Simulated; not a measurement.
# YbPd: a line through a two-coordinate scan

How does the energy of YbPd (Pm-3m, No. 221; 2 atoms in the cell) vary with normal strain along x, at amplitude of mode 4 (116 cm⁻¹) = −0.160 Å?

Method: DFT PBEsol, scalar-relativistic, plane waves, PAW.

6 further runs of the same task are left out: 6 set aside as unsound or not needed.

### 1 The structure to begin with

Symmetry: Pm-3m, No. 221, cubic system. Conventional cell: a = 3.428 Å, b = 3.428 Å, c = 3.428 Å, α = 90.00°, β = 90.00°, γ = 90.00°. Around Yb (site symmetry m-3m) lie 8 Pd at 2.97 Å. Pd (site symmetry m-3m) has 8 Yb at 2.97 Å as nearest neighbours.

Coordinates:

```cif
data_structure
_symmetry_space_group_name_H-M 'P 1'
_symmetry_Int_Tables_number 1
_cell_length_a 3.4281
_cell_length_b 3.4281
_cell_length_c 3.4281
_cell_angle_alpha 90.000
_cell_angle_beta 90.000
_cell_angle_gamma 90.000
_cell_volume 40.29
loop_
_atom_site_label
_atom_site_type_symbol
_atom_site_fract_x
_atom_site_fract_y
_atom_site_fract_z
_atom_site_occupancy
Yb1 Yb 0.00000 0.00000 0.00000 1
Pd1 Pd 0.50000 0.50000 0.50000 1
```

This cell was relaxed beforehand with the same method: volume 20.14 Å³/atom, gap on the mesh none (metal).

### 2 The scan

The energy is mapped over a normal mode and a strain (zone-centre modes of the cell shown) (x along [1 0 0], y along [0 1 0], z along [0 0 1] of the conventional cell).

First coordinate, amplitude of mode 4 (116 cm⁻¹), largest displacement in the unstrained cell: 11 values from −0.266 Å. Second coordinate, normal strain along x: 7 values from −7.00 %.

Nothing else is relaxed (the pattern is fixed in fractional coordinates). Energies count from the relaxed high-symmetry cell. Points are written as (first, second).

The modes come from a phonon run on the reference cell, made beforehand.

Displacement patterns for an amplitude of 1 (Å):

```csv
atom,x1,y1,z1
Yb1,-0.615,0.000,0.000
Pd2,1.000,0.000,0.000
```

### 3 Point (−0.160 Å, −7.00 %)

input.yaml reads:

```yaml
crystal:
  lattice:
    - [3.1880921846, 0.0, 0.0]
    - [0.0, 3.4280561125, 0.0]
    - [0.0, 0.0, 3.4280561125]
  atoms:
    - { symbol: Yb, position: [0.0286310893, 0.0, 0.0] }
    - { symbol: Pd, position: [0.4534430025, 0.5, 0.5] }
basis:
  ecutwfc: 420
kpoints:
  mp_grid: { grid: [14, 14, 14] }
hamiltonian:
  xc: pbesol
scf:
  occupations: { method: gaussian, width: 0.15 }
output:
  forces: true
  stress: true
  eigenvalues: true
```

On the command line:

```bash
$ dft run input.yaml --threads 2 --pin off --max-ram 5120MiB --backend cpu --events-out ev --progress --plain --runs-dir out
```

Output:

```text
Warning: RAYON_NUM_THREADS=2 ignored (pool sized by the plan → 2); use --threads N
Engine: dft, aarch64-unknown-linux-gnu
Pseudopotentials: kind: paw
Pseudopotential: Yb, paw, valence charge 24, recommended cutoff 420 eV (normal), Yb.paw
Pseudopotential: Pd, paw, valence charge 18, recommended cutoff 420 eV (normal), Pd.paw
Functional definition: PBEsol
  exchange = pbesol_x
  correlation = pbesol_c
Crystal: 2 atoms, lattice volume = 37.465 Å³
Basis set: ecut = 420 eV, 719 PW (Γ), exchange–correlation on 48×48×48 points (8 copies of the dense FFT grid, shifted against one another)
Bands: 26, of which v1, the nominal top of the filled ones, is band 21 counted from 1 (20 counted from 0)
Symmetry: 8 space group operations
Space group: P4mm (ITA 99), of the structure as read, at distance tolerance 3.3e-5 Å
k-points: 288 of 2744 (time reversal used)
Non-local potential: Yb, projectors of the file, l = 0: 3, l = 1: 2, l = 2: 2, l = 3: 3
Non-local potential: Pd, projectors of the file, l = 0: 2, l = 1: 2, l = 2: 2, l = 3: 1
PAW form: soft (Blöchl's): semilocal exchange-correlation on the pseudo side does not see the compensation charge
PAW frozen core: Yb, regenerated for the run's functional, and the local potential with it (the file was generated under x = pbe(κ = 0.804, μ = 0.2195149727645171), c = pbe(β = 0.06672455060314922))
PAW frozen core: Pd, regenerated for the run's functional, and the local potential with it (the file was generated under x = pbe(κ = 0.804, μ = 0.2195149727645171), c = pbe(β = 0.06672455060314922))
PAW one-centre angular grid: Yb, 590 points (default); XC on 64 Gauss nodes
PAW one-centre angular grid: Pd, 590 points (default); XC on 64 Gauss nodes
Initial density: superposition of atomic densities (neutral atoms: chi_scale 0, normalization atom), corrected by the library's trained network
Initial wavefunctions: pseudopotential atomic-orbital guess
Functional: x = pbesol(κ = 0.804, μ = 0.12345679012345678), c = pbesol(β = 0.046)
SCF iter   1: F=—  HF=-20584.499705 eV  |F-HF|=—  |Δ(HF+E_count)|=         —  Δρ=2.53e-2  dr2=2.98e-1  ethr=1.77e-3  ⟨swp⟩=5.9  Hψ=34875  notcnv=0
preconditioner: auto → Kerker (q_TF=auto, 2.781 Å⁻¹)  [metal: Δε(μ)=0.022 eV  Ē_g=9.601 eV  σ=0.150 eV  W_gap=0.08  n_scr=18 (ndim 8)  ℏωp=34.3 eV  f_vac=0.000  D(μ)=2.17/eV (n_scr^D=18)]
SCF iter   2: F=—  HF=-20584.477839 eV  |F-HF|=—  |Δ(HF+E_count)|=   2.19e-2  Δρ=9.69e-3  dr2=4.91e-2  ethr=7.09e-4  ⟨swp⟩=1.8  Hψ=11156  notcnv=0
SCF iter   3: F=—  HF=-20584.472907 eV  |F-HF|=—  |Δ(HF+E_count)|=   4.93e-3  Δρ=1.77e-3  dr2=1.79e-3  ethr=1.17e-4  ⟨swp⟩=1.7  Hψ=8330  notcnv=0  defer=4
SCF iter   4: F=—  HF=-20584.472701 eV  |F-HF|=—  |Δ(HF+E_count)|=   2.06e-4  Δρ=7.37e-4  dr2=1.23e-4  ethr=4.27e-6  ⟨swp⟩=2.1  Hψ=12119  notcnv=0  defer=4
SCF iter   5: F=—  HF=-20584.472756 eV  |F-HF|=—  |Δ(HF+E_count)|=   5.49e-5  Δρ=7.32e-4  dr2=6.17e-5  ethr=2.92e-7  ⟨swp⟩=2.0  Hψ=13128  notcnv=0  defer=4
SCF iter   6: F=—  HF=-20584.472680 eV  |F-HF|=—  |Δ(HF+E_count)|=   7.54e-5  Δρ=1.15e-4  dr2=3.79e-6  ethr=1.47e-7  ⟨swp⟩=2.0  Hψ=13015  notcnv=0  defer=3
SCF iter   7: F=—  HF=-20584.472696 eV  |F-HF|=—  |Δ(HF+E_count)|=   1.57e-5  Δρ=2.46e-5  dr2=2.04e-7  ethr=9.03e-9  ⟨swp⟩=2.0  Hψ=13314  notcnv=0  defer=3
SCF iter   8: F=-20584.472696 eV  HF=-20584.472696 eV  |F-HF|=7.58e-8  |Δ(HF+E_count)|=   1.32e-7  Δρ=1.23e-5  dr2=4.98e-8  ethr=2.38e-10  ⟨swp⟩=9.4  Hψ=41610  notcnv=0
SCF 1 converged in 8 iterations: F = -20584.472696 eV  dr2 = 4.98e-8
SCF converged after 8 iterations
Free energy (F): -20584.472696 eV
Harris-Foulkes:  -20584.472696 eV  (|F-HF|=7.58e-8)
Internal energy: -20584.430126 eV  (E = F + TS)
E sigma→0 (E₀):  -20584.451411 eV
Entropy (-TS):   -0.042570 eV (-21.285 meV/atom)
Fermi energy:    18.478271 eV
--- Per-component energies (eV) ---
  E_band       = 17.488482
  E_kinetic    = 883.148296
  E_local      = -7021.764150  (includes V_loc(G=0)·N_el)
  E_nonlocal   = 759.940522
  E_hartree    = 3012.079314
  E_xc         = -335.557207
  E_vxc        = -421.599612  (∫ρ·V_xc dr)
  E_paw        = -10915.503500  (= ΣΔE_a)
  E_vpaw       = -206.384562  (= ΣTr[D̂ρ^β])
  E_aug_tail   = 0.000188  (compensation charges beyond the density's cutoff)
  E_ewald      = -6968.205307
  E_core_change = 1.431718  (= ΣΔE_core)
  E_smearing   = -0.042570  (= −TS)
  E_closure    = -0.000000  (closes the sum)
  Σ components = -20584.472696   (vs F -20584.472696, Δ=0.00e0)
--- Forces (eV/Å), atoms counted from 1 ---
  atom   1  Yb    -0.93976459    -0.00000000     0.00000000
  atom   2  Pd     0.93973631    -0.00000000     0.00000000
  max |Σ_I F_I| component: 2.83e-5 eV/Å
--- Stress (GPa, compression-positive) ---
        8.687262       0.000000       0.000000
        0.000000       8.038055       0.000000
        0.000000       0.000000       8.038055
  P = ⅓ Tr σ = 8.2545 GPa (82.545 kbar)
--- Band table (eV; the first three rows and the last of 288) ---
  k-point 0: bands = ["-66.1376", "-32.7142", "-31.9148", "-31.9148", "-31.8432", "-4.8790", "-4.8790", "-4.7730", "11.7975", "13.7998", "14.0450", "15.4275", "15.8768", "15.8768", "18.1150", "18.1150", "18.1522", "18.1536", "18.1536", "18.1763", "18.2193", "20.5833", "21.5448", "26.1130", "26.1250", "26.1250"]
  k-point 1: bands = ["-66.1376", "-32.7147", "-31.9147", "-31.9141", "-31.8432", "-4.9025", "-4.8782", "-4.7716", "11.8989", "13.8500", "14.0669", "15.4219", "15.8611", "15.8812", "18.1117", "18.1162", "18.1475", "18.1560", "18.1569", "18.1887", "18.2269", "20.5542", "21.5026", "25.1308", "25.8504", "26.1115"]
  k-point 2: bands = ["-66.1375", "-32.7163", "-31.9144", "-31.9120", "-31.8433", "-4.9678", "-4.8758", "-4.7678", "12.1958", "13.9828", "14.1399", "15.4087", "15.8171", "15.8914", "18.1021", "18.1208", "18.1394", "18.1645", "18.1687", "18.2162", "18.2452", "20.4614", "21.3325", "24.1528", "25.2258", "25.5753"]
  k-point 287: bands = ["-66.1339", "-32.6372", "-31.9272", "-31.9272", "-31.8857", "-5.4482", "-5.1686", "-5.1686", "14.9598", "14.9598", "15.1298", "16.4156", "16.6440", "17.8107", "17.8107", "18.0062", "18.1087", "18.1492", "18.1501", "18.1501", "18.2058", "18.2303", "18.2303", "23.6699", "27.1726", "27.3913"]
```

It took 14 s on 2 threads of Arm Neoverse V1, shared host; peak memory 0.53 GiB.

On the map this point reads 190 meV.

### 4 The run at (−0.160 Å, −4.67 %)

input.yaml, as its differences from that of step 3:

```diff
@@ -2,3 +2,3 @@
   lattice:
-    - [3.1880921846, 0.0, 0.0]
+    - [3.267965892, 0.0, 0.0]
     - [0.0, 3.4280561125, 0.0]
```

On the command line:

```bash
$ dft run input.yaml --threads 2 --pin off --max-ram 5120MiB --backend cpu --events-out ev --progress --plain --runs-dir out
```

Output:

```text
Warning: RAYON_NUM_THREADS=2 ignored (pool sized by the plan → 2); use --threads N
[... 7 set-up lines as earlier in the session ...]
Crystal: 2 atoms, lattice volume = 38.404 Å³
Basis set: ecut = 420 eV, 743 PW (Γ), exchange–correlation on 48×48×48 points (8 copies of the dense FFT grid, shifted against one another)
Bands: 26, of which v1, the nominal top of the filled ones, is band 21 counted from 1 (20 counted from 0)
[... 1 set-up line as earlier in the session ...]
Space group: P4mm (ITA 99), of the structure as read, at distance tolerance 3.4e-5 Å
k-points: 288 of 2744 (time reversal used)
[... 10 set-up lines as earlier in the session ...]
SCF iter   1: F=—  HF=-20584.541938 eV  |F-HF|=—  |Δ(HF+E_count)|=         —  Δρ=2.47e-2  dr2=2.93e-1  ethr=1.77e-3  ⟨swp⟩=5.9  Hψ=34812  notcnv=0
preconditioner: auto → Kerker (q_TF=auto, 2.769 Å⁻¹)  [metal: Δε(μ)=0.008 eV  Ē_g=9.521 eV  σ=0.150 eV  W_gap=0.03  n_scr=18 (ndim 8)  ℏωp=33.9 eV  f_vac=0.000  D(μ)=2.46/eV (n_scr^D=26)]
SCF iter   2: F=—  HF=-20584.520685 eV  |F-HF|=—  |Δ(HF+E_count)|=   2.13e-2  Δρ=9.90e-3  dr2=5.20e-2  ethr=6.99e-4  ⟨swp⟩=1.8  Hψ=11307  notcnv=0  defer=1
SCF iter   3: F=—  HF=-20584.515619 eV  |F-HF|=—  |Δ(HF+E_count)|=   5.07e-3  Δρ=1.98e-3  dr2=2.38e-3  ethr=1.24e-4  ⟨swp⟩=1.6  Hψ=8455  notcnv=0  defer=5
SCF iter   4: F=—  HF=-20584.515388 eV  |F-HF|=—  |Δ(HF+E_count)|=   2.31e-4  Δρ=6.60e-4  dr2=9.33e-5  ethr=5.66e-6  ⟨swp⟩=2.2  Hψ=11931  notcnv=0  defer=5
SCF iter   5: F=—  HF=-20584.515447 eV  |F-HF|=—  |Δ(HF+E_count)|=   5.89e-5  Δρ=7.50e-4  dr2=6.34e-5  ethr=2.22e-7  ⟨swp⟩=2.1  Hψ=13185  notcnv=0  defer=5
SCF iter   6: F=—  HF=-20584.515370 eV  |F-HF|=—  |Δ(HF+E_count)|=   7.63e-5  Δρ=1.30e-4  dr2=6.09e-6  ethr=1.51e-7  ⟨swp⟩=2.0  Hψ=12978  notcnv=0  defer=5
SCF iter   7: F=—  HF=-20584.515388 eV  |F-HF|=—  |Δ(HF+E_count)|=   1.74e-5  Δρ=2.36e-5  dr2=1.86e-7  ethr=1.45e-8  ⟨swp⟩=2.0  Hψ=12970  notcnv=0  defer=5
SCF iter   8: F=-20584.515388 eV  HF=-20584.515388 eV  |F-HF|=3.74e-8  |Δ(HF+E_count)|=   1.26e-7  Δρ=1.24e-5  dr2=5.09e-8  ethr=2.38e-10  ⟨swp⟩=9.6  Hψ=42843  notcnv=0
SCF 1 converged in 8 iterations: F = -20584.515388 eV  dr2 = 5.09e-8
SCF converged after 8 iterations
Free energy (F): -20584.515388 eV
Harris-Foulkes:  -20584.515388 eV  (|F-HF|=3.74e-8)
Internal energy: -20584.470558 eV  (E = F + TS)
E sigma→0 (E₀):  -20584.492973 eV
Entropy (-TS):   -0.044830 eV (-22.415 meV/atom)
Fermi energy:    17.931677 eV
--- Per-component energies (eV) ---
  E_band       = -3.450368
  E_kinetic    = 881.838834
  E_local      = -7116.868584  (includes V_loc(G=0)·N_el)
  E_nonlocal   = 760.400156
  E_hartree    = 3049.268571
  E_xc         = -334.993983
  E_vxc        = -420.846904  (∫ρ·V_xc dr)
  E_paw        = -10915.627706  (= ΣΔE_a)
  E_vpaw       = -206.501643  (= ΣTr[D̂ρ^β])
  E_aug_tail   = 0.000187  (compensation charges beyond the density's cutoff)
  E_ewald      = -6909.919751
  E_core_change = 1.431718  (= ΣΔE_core)
  E_smearing   = -0.044830  (= −TS)
  E_closure    = -0.000000  (closes the sum)
  Σ components = -20584.515388   (vs F -20584.515388, Δ=0.00e0)
--- Forces (eV/Å), atoms counted from 1 ---
  atom   1  Yb    -0.92406202    -0.00000000     0.00000000
  atom   2  Pd     0.92404440    -0.00000000    -0.00000000
  max |Σ_I F_I| component: 1.76e-5 eV/Å
--- Stress (GPa, compression-positive) ---
        5.932557       0.000000      -0.000000
        0.000000       5.660401      -0.000000
       -0.000000      -0.000000       5.660401
  P = ⅓ Tr σ = 5.7511 GPa (57.511 kbar)
--- Band table (eV; the first three rows and the last of 288) ---
  k-point 0: bands = ["-66.5963", "-33.2575", "-32.3702", "-32.3702", "-32.3110", "-5.4198", "-5.4198", "-5.3614", "11.3636", "13.4218", "13.6486", "15.0356", "15.3675", "15.3675", "17.5900", "17.5900", "17.6093", "17.6148", "17.6148", "17.6314", "17.6799", "20.1497", "20.9271", "25.4293", "25.4293", "25.5176"]
  k-point 1: bands = ["-66.5963", "-33.2577", "-32.3701", "-32.3699", "-32.3110", "-5.4429", "-5.4189", "-5.3600", "11.4638", "13.4700", "13.6714", "15.0266", "15.3513", "15.3725", "17.5862", "17.5909", "17.6080", "17.6134", "17.6182", "17.6444", "17.6875", "20.1215", "20.8934", "24.6016", "25.1035", "25.4548"]
  k-point 2: bands = ["-66.5962", "-33.2583", "-32.3699", "-32.3689", "-32.3111", "-5.5068", "-5.4161", "-5.3559", "11.7572", "13.5952", "13.7485", "15.0047", "15.3060", "15.3836", "17.5754", "17.5945", "17.6010", "17.6219", "17.6307", "17.6718", "17.7059", "20.0305", "20.7488", "23.6523", "24.4321", "25.0247"]
  k-point 287: bands = ["-66.5933", "-33.1918", "-32.3836", "-32.3836", "-32.3421", "-5.8926", "-5.7231", "-5.7231", "14.5405", "14.5405", "14.6355", "15.9624", "16.1311", "17.3797", "17.3797", "17.4570", "17.5816", "17.5823", "17.6084", "17.6084", "17.6704", "17.6844", "17.6844", "22.9547", "26.4855", "26.8254"]
```

Run time: 14 s. Hardware: 2 threads of Arm Neoverse V1, shared host; peak memory 0.53 GiB.

Energy on the map's scale: 148 meV.

### 5 Point (−0.160 Å, −2.33 %)

input.yaml, as its differences from that of step 4:

```diff
@@ -2,3 +2,3 @@
   lattice:
-    - [3.267965892, 0.0, 0.0]
+    - [3.3481824051, 0.0, 0.0]
     - [0.0, 3.4280561125, 0.0]
```

On the command line:

```bash
$ dft run input.yaml --threads 2 --pin off --max-ram 5120MiB --backend cpu --events-out ev --progress --plain --runs-dir out
```

Output:

```text
Warning: RAYON_NUM_THREADS=2 ignored (pool sized by the plan → 2); use --threads N
[... 7 set-up lines as earlier in the session ...]
Crystal: 2 atoms, lattice volume = 39.346 Å³
Basis set: ecut = 420 eV, 751 PW (Γ), exchange–correlation on 48×48×48 points (8 copies of the dense FFT grid, shifted against one another)
Bands: 26, of which v1, the nominal top of the filled ones, is band 21 counted from 1 (20 counted from 0)
[... 2 set-up lines as earlier in the session ...]
k-points: 288 of 2744 (time reversal used)
[... 10 set-up lines as earlier in the session ...]
SCF iter   1: F=—  HF=-20584.568392 eV  |F-HF|=—  |Δ(HF+E_count)|=         —  Δρ=2.36e-2  dr2=2.76e-1  ethr=1.77e-3  ⟨swp⟩=5.8  Hψ=34413  notcnv=0
preconditioner: auto → Kerker (q_TF=auto, 2.758 Å⁻¹)  [metal: Δε(μ)=0.003 eV  Ē_g=9.451 eV  σ=0.150 eV  W_gap=0.01  n_scr=18 (ndim 8)  ℏωp=33.5 eV  f_vac=0.000  D(μ)=2.76/eV (n_scr^D=26)]
SCF iter   2: F=—  HF=-20584.547877 eV  |F-HF|=—  |Δ(HF+E_count)|=   2.05e-2  Δρ=9.89e-3  dr2=5.25e-2  ethr=6.57e-4  ⟨swp⟩=1.8  Hψ=11218  notcnv=0
SCF iter   3: F=—  HF=-20584.542700 eV  |F-HF|=—  |Δ(HF+E_count)|=   5.18e-3  Δρ=1.98e-3  dr2=2.54e-3  ethr=1.25e-4  ⟨swp⟩=1.7  Hψ=8418  notcnv=0  defer=4
SCF iter   4: F=—  HF=-20584.542410 eV  |F-HF|=—  |Δ(HF+E_count)|=   2.90e-4  Δρ=5.29e-4  dr2=8.01e-5  ethr=6.04e-6  ⟨swp⟩=2.2  Hψ=12155  notcnv=0  defer=4
SCF iter   5: F=—  HF=-20584.542482 eV  |F-HF|=—  |Δ(HF+E_count)|=   7.14e-5  Δρ=6.44e-4  dr2=4.70e-5  ethr=1.91e-7  ⟨swp⟩=2.0  Hψ=13140  notcnv=0  defer=4
SCF iter   6: F=—  HF=-20584.542428 eV  |F-HF|=—  |Δ(HF+E_count)|=   5.36e-5  Δρ=1.69e-4  dr2=6.28e-6  ethr=1.12e-7  ⟨swp⟩=2.0  Hψ=12950  notcnv=0  defer=4
SCF iter   7: F=—  HF=-20584.542425 eV  |F-HF|=—  |Δ(HF+E_count)|=   2.81e-6  Δρ=2.33e-5  dr2=1.85e-7  ethr=1.50e-8  ⟨swp⟩=2.0  Hψ=13252  notcnv=0  defer=4
SCF iter   8: F=-20584.542425 eV  HF=-20584.542425 eV  |F-HF|=6.27e-8  |Δ(HF+E_count)|=   8.06e-8  Δρ=1.24e-5  dr2=5.37e-8  ethr=2.38e-10  ⟨swp⟩=9.3  Hψ=42277  notcnv=0
SCF 1 converged in 8 iterations: F = -20584.542425 eV  dr2 = 5.37e-8
SCF converged after 8 iterations
Free energy (F): -20584.542425 eV
Harris-Foulkes:  -20584.542425 eV  (|F-HF|=6.27e-8)
Internal energy: -20584.496499 eV  (E = F + TS)
E sigma→0 (E₀):  -20584.519462 eV
Entropy (-TS):   -0.045926 eV (-22.963 meV/atom)
Fermi energy:    17.416339 eV
--- Per-component energies (eV) ---
  E_band       = -23.438299
  E_kinetic    = 880.557996
  E_local      = -7210.729647  (includes V_loc(G=0)·N_el)
  E_nonlocal   = 760.992424
  E_hartree    = 3086.302025
  E_xc         = -334.435650
  E_vxc        = -420.101554  (∫ρ·V_xc dr)
  E_paw        = -10915.841439  (= ΣΔE_a)
  E_vpaw       = -206.754828  (= ΣTr[D̂ρ^β])
  E_aug_tail   = 0.000198  (compensation charges beyond the density's cutoff)
  E_ewald      = -6852.774123
  E_core_change = 1.431718  (= ΣΔE_core)
  E_smearing   = -0.045926  (= −TS)
  E_closure    = 0.000000  (closes the sum)
  Σ components = -20584.542425   (vs F -20584.542425, Δ=0.00e0)
--- Forces (eV/Å), atoms counted from 1 ---
  atom   1  Yb    -0.89451979    -0.00000000     0.00000000
  atom   2  Pd     0.89450496    -0.00000000     0.00000000
  max |Σ_I F_I| component: 1.48e-5 eV/Å
--- Stress (GPa, compression-positive) ---
        3.250966      -0.000000       0.000000
        0.000000       3.654894       0.000000
        0.000000       0.000000       3.654894
  P = ⅓ Tr σ = 3.5203 GPa (35.203 kbar)
--- Band table (eV; the first three rows and the last of 288) ---
  k-point 0: bands = ["-67.0382", "-33.7767", "-32.8080", "-32.8080", "-32.7622", "-5.9379", "-5.9379", "-5.9162", "10.9512", "13.0592", "13.2626", "14.6579", "14.8842", "14.8842", "17.0924", "17.0924", "17.0968", "17.1061", "17.1061", "17.1167", "17.1703", "19.7166", "20.3319", "24.7639", "24.7639", "24.9490"]
  k-point 1: bands = ["-67.0382", "-33.7766", "-32.8079", "-32.8079", "-32.7622", "-5.9605", "-5.9368", "-5.9147", "11.0503", "13.1053", "13.2864", "14.6456", "14.8675", "14.8900", "17.0880", "17.0926", "17.0981", "17.1016", "17.1099", "17.1305", "17.1780", "19.6902", "20.3062", "24.0950", "24.3855", "24.7824"]
  k-point 2: bands = ["-67.0381", "-33.7765", "-32.8077", "-32.8076", "-32.7623", "-6.0233", "-5.9337", "-5.9105", "11.3405", "13.2226", "13.3681", "14.6156", "14.8207", "14.9022", "17.0757", "17.0927", "17.0948", "17.1096", "17.1234", "17.1575", "17.1962", "19.6027", "20.1863", "23.1740", "23.6750", "24.4962"]
  k-point 287: bands = ["-67.0358", "-33.7195", "-32.8220", "-32.8220", "-32.7850", "-6.3300", "-6.2513", "-6.2513", "14.1314", "14.1314", "14.1633", "15.5288", "15.6313", "16.9383", "16.9677", "16.9677", "17.0482", "17.0846", "17.0979", "17.0979", "17.1642", "17.1695", "17.1695", "22.2865", "25.8079", "26.1269"]
```

It took 15 s on 2 threads of Arm Neoverse V1, shared host; peak memory 0.54 GiB.

That is 121 meV from the zero.

(Continued in part 2 of 2.)
